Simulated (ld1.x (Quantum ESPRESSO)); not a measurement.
# A PAW potential for Er, from input to tests, part 2 of 2

Do these settings give a usable potential? It is generated, then checked for transferability, scattering, ghosts and hardness.

ld1.x (Quantum ESPRESSO) 7.5; LDA (PW92), scalar-relativistic. The steps go on from the part before.

**3. Transferability test**

File Er.test.in:

```
 &input
   title='Er', zed=68., rel=1, dft='PW', iswitch=2,
   config='[Xe] 4f12 5d0 6s2 6p0'
 /
 &test
   file_pseudo='Er.UPF', nconf=10,
   configts(1)='4d10 4f12 5s2 5p6 5d0 6s2 6p0',
   configts(2)='4d10 4f12 5s2 5p6 5d0 6s1 6p0',
   configts(3)='4d10 4f12 5s2 5p6 5d0 6s0 6p0',
   configts(4)='4d10 4f11 5s2 5p6 5d0 6s0 6p0',
   configts(5)='4d10 4f11 5s2 5p6 5d1 6s1 6p0',
   configts(6)='4d10 4f12 5s2 5p6 5d0 6s0 6p1',
   configts(7)='4d10 4f12 5s2 5p6 5d0 6s1.5 6p0',
   configts(8)='4d10 4f12 5s2 5p6 5d0.5 6s1.5 6p0',
   configts(9)='4d10 4f12 5s2 5p6 5d0 6s2 6p0', lsdts(9)=1,
   configts(10)='4d10 4f12 5s2 5p6 5d0 6s1 6p0', lsdts(10)=1
 /
```

Launch:

```
$ ld1.x < Er.test.in > Er.test.out
```

Er.test.out, the pseudopotential blocks, each with the warnings that came before it:

```text
     ---------------------- Testing the pseudopotential ----------------------

     Er
     scalar relativistic calculation

     atomic number is 68.00   valence charge is 32.00
     dft =SLA  PW   NOGX NOGC   lsd =0 sic =0 latt =0  beta=0.20 tr2=1.0E-14
     mesh =1267 r(mesh) = 100.03222 xmin = -7.00 dx = 0.01250

     n l     nl             e AE (Ry)        e PS (Ry)    De AE-PS (Ry)
     3 2     4D   1(10.00)      -12.14203      -12.14222        0.00019
     4 3     4F   1(12.00)       -0.24675       -0.24692        0.00018
     1 0     5S   1( 2.00)       -3.82367       -3.82382        0.00014
     2 1     5P   1( 6.00)       -1.94984       -1.94997        0.00013
     4 2     5D   1( 0.00)       -0.07925       -0.07932        0.00006
     2 0     6S   1( 2.00)       -0.29294       -0.29299        0.00005
     3 1     6P   1( 0.00)       -0.08688       -0.08692        0.00004

     eps = 9.4E-15  iter = 11

     Etot =  -26156.218164 Ry,  -13078.109082 Ha, -355873.477592 eV
     Etotps = -1544.884107 Ry,    -772.442054 Ha,  -21019.219073 eV

     Ekin =    1545.221860 Ry,     772.610930 Ha,   21023.814437 eV
     Encl =   -3533.543703 Ry,   -1766.771852 Ha,  -48076.311266 eV
     Ehrt =     982.161996 Ry,     491.080998 Ha,   13362.994712 eV
     Ecxc =    -538.724260 Ry,    -269.362130 Ha,   -7329.716956 eV

     ---------------------- End of pseudopotential test ----------------------

     ---------------------- Testing the pseudopotential ----------------------

     Er
     scalar relativistic calculation

     atomic number is 68.00   valence charge is 32.00
     dft =SLA  PW   NOGX NOGC   lsd =0 sic =0 latt =0  beta=0.20 tr2=1.0E-14
     mesh =1267 r(mesh) = 100.03222 xmin = -7.00 dx = 0.01250

     n l     nl             e AE (Ry)        e PS (Ry)    De AE-PS (Ry)
     3 2     4D   1(10.00)      -12.63108      -12.63092       -0.00016
     4 3     4F   1(12.00)       -0.73681       -0.73676       -0.00005
     1 0     5S   1( 2.00)       -4.31912       -4.31922        0.00010
     2 1     5P   1( 6.00)       -2.44368       -2.44376        0.00008
     4 2     5D   1( 0.00)       -0.51023       -0.51024        0.00001
     2 0     6S   1( 1.00)       -0.68584       -0.68585        0.00001
     3 1     6P   1( 0.00)       -0.41302       -0.41309        0.00008

     eps = 4.6E-16  iter = 11

     Etot =  -26155.733148 Ry,  -13077.866574 Ha, -355866.878623 eV
     Etotps = -1544.398886 Ry,    -772.199443 Ha,  -21012.617301 eV
     dEtot_ae =       0.485015 Ry
     dEtot_ps =       0.485221 Ry,   Delta E=      -0.000206 Ry

     Ekin =    1544.760563 Ry,     772.380282 Ha,   21017.538173 eV
     Encl =   -3517.506111 Ry,   -1758.753055 Ha,  -47858.108699 eV
     Ehrt =     966.764740 Ry,     483.382370 Ha,   13153.504369 eV
     Ecxc =    -538.418078 Ry,    -269.209039 Ha,   -7325.551144 eV

     ---------------------- End of pseudopotential test ----------------------

     Warning: n=3, l=2 expected 0 nodes, found 1
     ---------------------- Testing the pseudopotential ----------------------

     Er
     scalar relativistic calculation

     atomic number is 68.00   valence charge is 32.00
     dft =SLA  PW   NOGX NOGC   lsd =0 sic =0 latt =0  beta=0.20 tr2=1.0E-14
     mesh =1267 r(mesh) = 100.03222 xmin = -7.00 dx = 0.01250

     n l     nl             e AE (Ry)        e PS (Ry)    De AE-PS (Ry)
     3 2     4D   1(10.00)      -13.19820      -13.19747       -0.00073
     4 3     4F   1(12.00)       -1.30493       -1.30449       -0.00044
     1 0     5S   1( 2.00)       -4.89487       -4.89498        0.00011
     2 1     5P   1( 6.00)       -3.01511       -3.01522        0.00011
     4 2     5D   1( 0.00)       -1.00410       -1.00416        0.00006
     2 0     6S   1( 0.00)       -1.09403       -1.09415        0.00012
     3 1     6P   1( 0.00)       -0.74535       -0.74619        0.00084

     eps = 1.9E-15  iter = 14

     Etot =  -26154.839323 Ry,  -13077.419661 Ha, -355854.717506 eV
     Etotps = -1543.504666 Ry,    -771.752333 Ha,  -21000.450823 eV
     dEtot_ae =       1.378841 Ry
     dEtot_ps =       1.379441 Ry,   Delta E=      -0.000600 Ry

     Ekin =    1543.936559 Ry,     771.968279 Ha,   21006.327017 eV
     Encl =   -3498.735201 Ry,   -1749.367601 Ha,  -47602.717468 eV
     Ehrt =     949.401736 Ry,     474.700868 Ha,   12917.268670 eV
     Ecxc =    -538.107759 Ry,    -269.053880 Ha,   -7321.329042 eV

     ---------------------- End of pseudopotential test ----------------------

     BEWARE! Errors in PS-KS equations
     Warning: n=1, l=0 expected 0 nodes, found 1
     Warning: n=2, l=0 expected 1 nodes, found 5
     Warning: n=2, l=1 expected 0 nodes, found 1
     ---------------------- Testing the pseudopotential ----------------------

     Er
     scalar relativistic calculation

     atomic number is 68.00   valence charge is 32.00
     dft =SLA  PW   NOGX NOGC   lsd =0 sic =0 latt =0  beta=0.20 tr2=1.0E-14
     mesh =1267 r(mesh) = 100.03222 xmin = -7.00 dx = 0.01250

     n l     nl             e AE (Ry)        e PS (Ry)    De AE-PS (Ry)
     3 2     4D   1(10.00)      -14.59675       -2.66437      -11.93238  !
     4 3     4F   1(11.00)       -2.63071       -2.87604        0.24533  !
     1 0     5S   1( 2.00)       -6.04778       -3.64096       -2.40681  !
     2 1     5P   1( 6.00)       -4.08984       -4.08984        0.00000
     4 2     5D   1( 0.00)       -1.85230       -1.85230        0.00000
     2 0     6S   1( 0.00)       -1.73864       -1.73864        0.00000
     3 1     6P   1( 0.00)       -1.29035       -1.29035        0.00000

     eps = 2.1E-15  iter = 20

     Etot =  -26152.887813 Ry,  -13076.443907 Ha, -355828.165869 eV
     Etotps =  -523.133391 Ry,    -261.566695 Ha,   -7117.592375 eV
     dEtot_ae =       3.330350 Ry
     dEtot_ps =    1021.750717 Ry,   Delta E=   -1018.420366 Ry

     Ekin =     -90.101146 Ry,     -45.050573 Ha,   -1225.888537 eV
     Encl =       0.000000 Ry,       0.000000 Ha,       0.000000 eV
     Ehrt =       0.000000 Ry,       0.000000 Ha,       0.000000 eV
     Ecxc =    -433.032245 Ry,    -216.516123 Ha,   -5891.703838 eV

     ---------------------- End of pseudopotential test ----------------------

     ---------------------- Testing the pseudopotential ----------------------

     Er
     scalar relativistic calculation

     atomic number is 68.00   valence charge is 32.00
     dft =SLA  PW   NOGX NOGC   lsd =0 sic =0 latt =0  beta=0.20 tr2=1.0E-14
     mesh =1267 r(mesh) = 100.03222 xmin = -7.00 dx = 0.01250

     n l     nl             e AE (Ry)        e PS (Ry)    De AE-PS (Ry)
     3 2     4D   1(10.00)      -13.16441      -13.13086       -0.03355  !
     4 3     4F   1(11.00)       -1.20098       -1.17296       -0.02802  !
     1 0     5S   1( 2.00)       -4.61756       -4.60094       -0.01663  !
     2 1     5P   1( 6.00)       -2.68504       -2.67516       -0.00988  !
     4 2     5D   1( 1.00)       -0.61629       -0.61331       -0.00298
     2 0     6S   1( 1.00)       -0.74036       -0.74010       -0.00026
     3 1     6P   1( 0.00)       -0.44441       -0.44436       -0.00006

     eps = 1.7E-15  iter = 18

     Etot =  -26155.330587 Ry,  -13077.665293 Ha, -355861.401495 eV
     Etotps = -1544.010310 Ry,    -772.005155 Ha,  -21007.330460 eV
     dEtot_ae =       0.887577 Ry
     dEtot_ps =       0.873797 Ry,   Delta E=       0.013780 Ry

     Ekin =    1545.484180 Ry,     772.742090 Ha,   21027.383485 eV
     Encl =   -3506.339648 Ry,   -1753.169824 Ha,  -47706.181242 eV
     Ehrt =     954.517079 Ry,     477.258539 Ha,   12986.866453 eV
     Ecxc =    -537.671921 Ry,    -268.835960 Ha,   -7315.399156 eV

     ---------------------- End of pseudopotential test ----------------------

     ---------------------- Testing the pseudopotential ----------------------

     Er
     scalar relativistic calculation

     atomic number is 68.00   valence charge is 32.00
     dft =SLA  PW   NOGX NOGC   lsd =0 sic =0 latt =0  beta=0.20 tr2=1.0E-14
     mesh =1267 r(mesh) = 100.03222 xmin = -7.00 dx = 0.01250

     n l     nl             e AE (Ry)        e PS (Ry)    De AE-PS (Ry)
     3 2     4D   1(10.00)      -12.73467      -12.73386       -0.00081
     4 3     4F   1(12.00)       -0.84088       -0.84013       -0.00075
     1 0     5S   1( 2.00)       -4.42667       -4.42603       -0.00064
     2 1     5P   1( 6.00)       -2.54914       -2.54852       -0.00062
     4 2     5D   1( 0.00)       -0.58882       -0.58840       -0.00042
     2 0     6S   1( 0.00)       -0.74487       -0.74463       -0.00024
     3 1     6P   1( 1.00)       -0.46647       -0.46642       -0.00005

     eps = 2.8E-16  iter = 12

     Etot =  -26155.458317 Ry,  -13077.729158 Ha, -355863.139349 eV
     Etotps = -1544.124090 Ry,    -772.062045 Ha,  -21008.878511 eV
     dEtot_ae =       0.759847 Ry
     dEtot_ps =       0.760017 Ry,   Delta E=      -0.000170 Ry

     Ekin =    1544.487938 Ry,     772.243969 Ha,   21013.828919 eV
     Encl =   -3513.849092 Ry,   -1756.924546 Ha,  -47808.352420 eV
     Ehrt =     963.570519 Ry,     481.785259 Ha,   13110.044777 eV
     Ecxc =    -538.333455 Ry,    -269.166728 Ha,   -7324.399787 eV

     ---------------------- End of pseudopotential test ----------------------

     ---------------------- Testing the pseudopotential ----------------------

     Er
     scalar relativistic calculation

     atomic number is 68.00   valence charge is 32.00
     dft =SLA  PW   NOGX NOGC   lsd =0 sic =0 latt =0  beta=0.20 tr2=1.0E-14
     mesh =1267 r(mesh) = 100.03222 xmin = -7.00 dx = 0.01250

     n l     nl             e AE (Ry)        e PS (Ry)    De AE-PS (Ry)
     3 2     4D   1(10.00)      -12.37508      -12.37512        0.00004
     4 3     4F   1(12.00)       -0.48032       -0.48039        0.00007
     1 0     5S   1( 2.00)       -4.05972       -4.05982        0.00011
     2 1     5P   1( 6.00)       -2.18536       -2.18545        0.00009
     4 2     5D   1( 0.00)       -0.28374       -0.28376        0.00003
     2 0     6S   1( 1.50)       -0.48310       -0.48312        0.00002
     3 1     6P   1( 0.00)       -0.24284       -0.24287        0.00003

     eps = 6.4E-15  iter = 10

     Etot =  -26156.024851 Ry,  -13078.012425 Ha, -355870.847439 eV
     Etotps = -1544.690708 Ry,    -772.345354 Ha,  -21016.587745 eV
     dEtot_ae =       0.193313 Ry
     dEtot_ps =       0.193399 Ry,   Delta E=      -0.000086 Ry

     Ekin =    1545.036806 Ry,     772.518403 Ha,   21021.296646 eV
     Encl =   -3525.920940 Ry,   -1762.960470 Ha,  -47972.598285 eV
     Ehrt =     974.769076 Ry,     487.384538 Ha,   13262.408908 eV
     Ecxc =    -538.575650 Ry,    -269.287825 Ha,   -7327.695014 eV

     ---------------------- End of pseudopotential test ----------------------

     ---------------------- Testing the pseudopotential ----------------------

     Er
     scalar relativistic calculation

     atomic number is 68.00   valence charge is 32.00
     dft =SLA  PW   NOGX NOGC   lsd =0 sic =0 latt =0  beta=0.20 tr2=1.0E-14
     mesh =1267 r(mesh) = 100.03222 xmin = -7.00 dx = 0.01250

     n l     nl             e AE (Ry)        e PS (Ry)    De AE-PS (Ry)
     3 2     4D   1(10.00)      -12.11711      -12.11774        0.00063
     4 3     4F   1(12.00)       -0.22106       -0.22160        0.00054
     1 0     5S   1( 2.00)       -3.79496       -3.79526        0.00030
     2 1     5P   1( 6.00)       -1.92317       -1.92342        0.00025
     4 2     5D   1( 0.50)       -0.06953       -0.06960        0.00007
     2 0     6S   1( 1.50)       -0.28727       -0.28733        0.00005
     3 1     6P   1( 0.00)       -0.08769       -0.08773        0.00005

     eps = 4.3E-15  iter = 10

     Etot =  -26156.110305 Ry,  -13078.055153 Ha, -355872.010103 eV
     Etotps = -1544.776157 Ry,    -772.388078 Ha,  -21017.750332 eV
     dEtot_ae =       0.107858 Ry
     dEtot_ps =       0.107950 Ry,   Delta E=      -0.000092 Ry

     Ekin =    1544.977853 Ry,     772.488927 Ha,   21020.494550 eV
     Encl =   -3533.953257 Ry,   -1766.976628 Ha,  -48081.883522 eV
     Ehrt =     982.950969 Ry,     491.475485 Ha,   13373.729244 eV
     Ecxc =    -538.751722 Ry,    -269.375861 Ha,   -7330.090604 eV

     ---------------------- End of pseudopotential test ----------------------

     ---------------------- Testing the pseudopotential ----------------------

     Er
     scalar relativistic calculation

     atomic number is 68.00   valence charge is 32.00
     dft =SLA  PW   NOGX NOGC   lsd =1 sic =0 latt =0  beta=0.20 tr2=1.0E-14
     mesh =1267 r(mesh) = 100.03222 xmin = -7.00 dx = 0.01250

     n l     nl             e AE (Ry)        e PS (Ry)    De AE-PS (Ry)
     3 2     4D   1( 5.00)      -12.19984      -12.20075        0.00092
     4 3     4F   1( 7.00)       -0.29687       -0.29749        0.00062
     1 0     5S   1( 1.00)       -3.85230       -3.85258        0.00028
     2 1     5P   1( 3.00)       -1.97061       -1.97070        0.00008
     4 2     5D   1( 0.00)       -0.08342       -0.08331       -0.00011
     2 0     6S   1( 1.00)       -0.29487       -0.29486       -0.00001
     3 1     6P   1( 0.00)       -0.08756       -0.08758        0.00003
     3 2     4D   2( 5.00)      -12.07572      -12.07533       -0.00039
     4 3     4F   2( 5.00)       -0.19041       -0.19032       -0.00010
     1 0     5S   2( 1.00)       -3.79276       -3.79311        0.00035
     2 1     5P   2( 3.00)       -1.92780       -1.92828        0.00048
     4 2     5D   2( 0.00)       -0.07528       -0.07554        0.00026
     2 0     6S   2( 1.00)       -0.29110       -0.29124        0.00015
     3 1     6P   2( 0.00)       -0.08627       -0.08633        0.00006

     eps = 8.2E-15  iter = 12

     Etot =  -26156.271441 Ry,  -13078.135721 Ha, -355874.202469 eV
     Etotps = -1544.937708 Ry,    -772.468854 Ha,  -21019.948353 eV
     dEtot_ae =      -0.053277 Ry
     dEtot_ps =      -0.053601 Ry,   Delta E=       0.000324 Ry

     Ekin =    1545.318331 Ry,     772.659166 Ha,   21025.126994 eV
     Encl =   -3533.691882 Ry,   -1766.845941 Ha,  -48078.327336 eV
     Ehrt =     982.224052 Ry,     491.112026 Ha,   13363.839028 eV
     Ecxc =    -538.788210 Ry,    -269.394105 Ha,   -7330.587040 eV

     ---------------------- End of pseudopotential test ----------------------

     ---------------------- Testing the pseudopotential ----------------------

     Er
     scalar relativistic calculation

     atomic number is 68.00   valence charge is 32.00
     dft =SLA  PW   NOGX NOGC   lsd =1 sic =0 latt =0  beta=0.20 tr2=1.0E-14
     mesh =1267 r(mesh) = 100.03222 xmin = -7.00 dx = 0.01250

     n l     nl             e AE (Ry)        e PS (Ry)    De AE-PS (Ry)
     3 2     4D   1( 5.00)      -12.68450      -12.68489        0.00039
     4 3     4F   1( 7.00)       -0.78374       -0.78402        0.00028
     1 0     5S   1( 1.00)       -4.34553       -4.34572        0.00019
     2 1     5P   1( 3.00)       -2.46455       -2.46458        0.00003
     4 2     5D   1( 0.00)       -0.53029       -0.53011       -0.00018
     2 0     6S   1( 1.00)       -0.70974       -0.70969       -0.00005
     3 1     6P   1( 0.00)       -0.43127       -0.43128        0.00002
     3 2     4D   2( 5.00)      -12.56045      -12.55970       -0.00074
     4 3     4F   2( 5.00)       -0.67478       -0.67446       -0.00032
     1 0     5S   2( 1.00)       -4.28194       -4.28220        0.00026
     2 1     5P   2( 3.00)       -2.41300       -2.41336        0.00037
     4 2     5D   2( 0.00)       -0.47824       -0.47850        0.00026
     2 0     6S   2( 0.00)       -0.64702       -0.64714        0.00012
     3 1     6P   2( 0.00)       -0.38096       -0.38113        0.00018

     eps = 6.3E-16  iter = 15

     Etot =  -26155.802921 Ry,  -13077.901461 Ha, -355867.827930 eV
     Etotps = -1544.468895 Ry,    -772.234447 Ha,  -21013.569821 eV
     dEtot_ae =       0.415243 Ry
     dEtot_ps =       0.415212 Ry,   Delta E=       0.000030 Ry

     Ekin =    1544.861426 Ry,     772.430713 Ha,   21018.910475 eV
     Encl =   -3517.787102 Ry,   -1758.893551 Ha,  -47861.931787 eV
     Ehrt =     966.958605 Ry,     483.479302 Ha,   13156.142039 eV
     Ecxc =    -538.501823 Ry,    -269.250911 Ha,   -7326.690548 eV

     ---------------------- End of pseudopotential test ----------------------
```

1 test gave no usable energy difference (4d10 4f11 5s2 5p6 5d0 6s0 6p0).

Energies count from the reference configuration 4d10 4f12 5s2 5p6 5d0 6s2 6p0; the error is all-electron less pseudo. Spin-polarised rows fill open shells by Hund's rule and count from the unpolarised reference. A star marks tests that logged a warning.

| valence configuration | charge | ΔE all-electron (eV) | error AE − PS (meV) |
| --- | --- | --- | --- |
| 4d10 4f12 5s2 5p6 5d0 6s1 6p0 | +1 | 6.599 | -2.8 |
| 4d10 4f12 5s2 5p6 5d0 6s0 6p0 * | +2 | 18.760 | -8.2 |
| 4d10 4f11 5s2 5p6 5d1 6s1 6p0 | +1 | 12.076 | +187 |
| 4d10 4f12 5s2 5p6 5d0 6s0 6p1 | +1 | 10.338 | -2.3 |
| 4d10 4f12 5s2 5p6 5d0 6s1.5 6p0 | +0.5 | 2.630 | -1.2 |
| 4d10 4f12 5s2 5p6 5d0.5 6s1.5 6p0 | 0 | 1.467 | -1.3 |
| 4d10 4f12 5s2 5p6 5d0 6s2 6p0 (spin-polarised) | 0 | -0.725 | +4.4 |
| 4d10 4f12 5s2 5p6 5d0 6s1 6p0 (spin-polarised) | +1 | 5.650 | +0.4 |

**4. Does it scatter like the atom?**

Taken from the files of the generation run. The phase is arctan(r·u′/u) with u = r·R, unwrapped, with energies in Ry. A pole is an energy at which the radial function vanishes at the test radius. The pseudo phase is shifted by a multiple of π to meet the all-electron one at the reference energy. Levels narrower than the energy grid can be missing from the poles. Left out: p, where the overlap operator is not positive , so their phases aren't trusted. The last column is the largest difference on the grid between −1 and +1 Ry.

```tsv
channel	radius (bohr)	reference (Ry)	poles AE	poles PS	window around the reference with phases within 0.05 rad (Ry)	largest difference near zero (rad)
s	2.72	-0.29	-3.76, 3.09	-3.76, 2.88	below 3.8	0.005
d	2.72	-0.08	0.98	0.98	below 3.1	0.001
f	2.72	-0.25	-0.21, 4.17	-0.21, 4.17	the whole range	0.000
```

Phases (rad) along the scan:

```csv
E (Ry),s AE,s PS,f AE,f PS
-14.00,1.468,1.468,1.475,1.475
-13.04,1.464,1.464,1.472,1.472
-12.08,1.460,1.460,1.468,1.468
-11.12,1.454,1.454,1.464,1.464
-10.16,1.448,1.448,1.460,1.460
-9.20,1.441,1.441,1.454,1.454
-8.24,1.432,1.432,1.448,1.448
-7.28,1.421,1.421,1.441,1.441
-6.32,1.407,1.407,1.433,1.433
-5.36,1.385,1.385,1.423,1.423
-4.40,1.334,1.333,1.410,1.410
-3.44,-1.732,-1.732,1.393,1.393
-2.48,-1.819,-1.819,1.369,1.369
-1.52,-1.920,-1.921,1.330,1.330
-0.56,-2.204,-2.205,1.230,1.229
0.40,-3.651,-3.655,-1.936,-1.935
1.36,-4.463,-4.469,-2.359,-2.358
2.32,-4.641,-4.652,-4.080,-4.080
3.28,-4.726,-4.752,-4.575,-4.575
4.24,-4.791,-4.914,-4.721,-4.720
```

**5. Cutoff and ghost test in a Bessel basis**

A separate test, outside the generator: the pseudo-atom's Hamiltonian at the reference potential is diagonalised in spherical Bessel functions j_l(qr) that vanish at 20 bohr, with q² up to the cutoff.

No cutoffs are read. The overlap operator is not positive in p (lowest eigenvalue -0.271), so the test is not defined there. The ghost test is not conclusive.

**6. Results**

The summary covers parts 1 to 2.

| quantity | value |
| --- | --- |
| cutoffs | not determined |
| bound ghosts | not determined |
| largest test error (AE − PS), unpolarised tests | +187 meV, for 4d10 4f11 5s2 5p6 5d1 6s1 6p0 (1 test unsolved) |
| largest phase difference near zero energy, channels read | 0.005 rad |
| lowest eigenvalue of the overlap (Bessel basis) | -0.271 (p) |
| density cutoff estimated by the generator | 769 Ry |

The overlap operator is not positive definite in p, so a plane-wave run would break down once the basis is large enough. By total energies transferability is poor: the largest error is 187 meV on 12.1 eV, for 4d10 4f11 5s2 5p6 5d1 6s1 6p0. Of the tests 1 gave no usable energy difference, which is a warning in itself. No cutoffs are read. Ghosts could not be judged. Near zero energy the phases of the channels with partial waves that could be evaluated agree within 0.005 rad. These are tests on the free atom; a crystal test is still owed.

Run time: the calculation behind this took 3.3 s of wall time on one thread of Arm Neoverse V2. The machine was shared with other jobs.
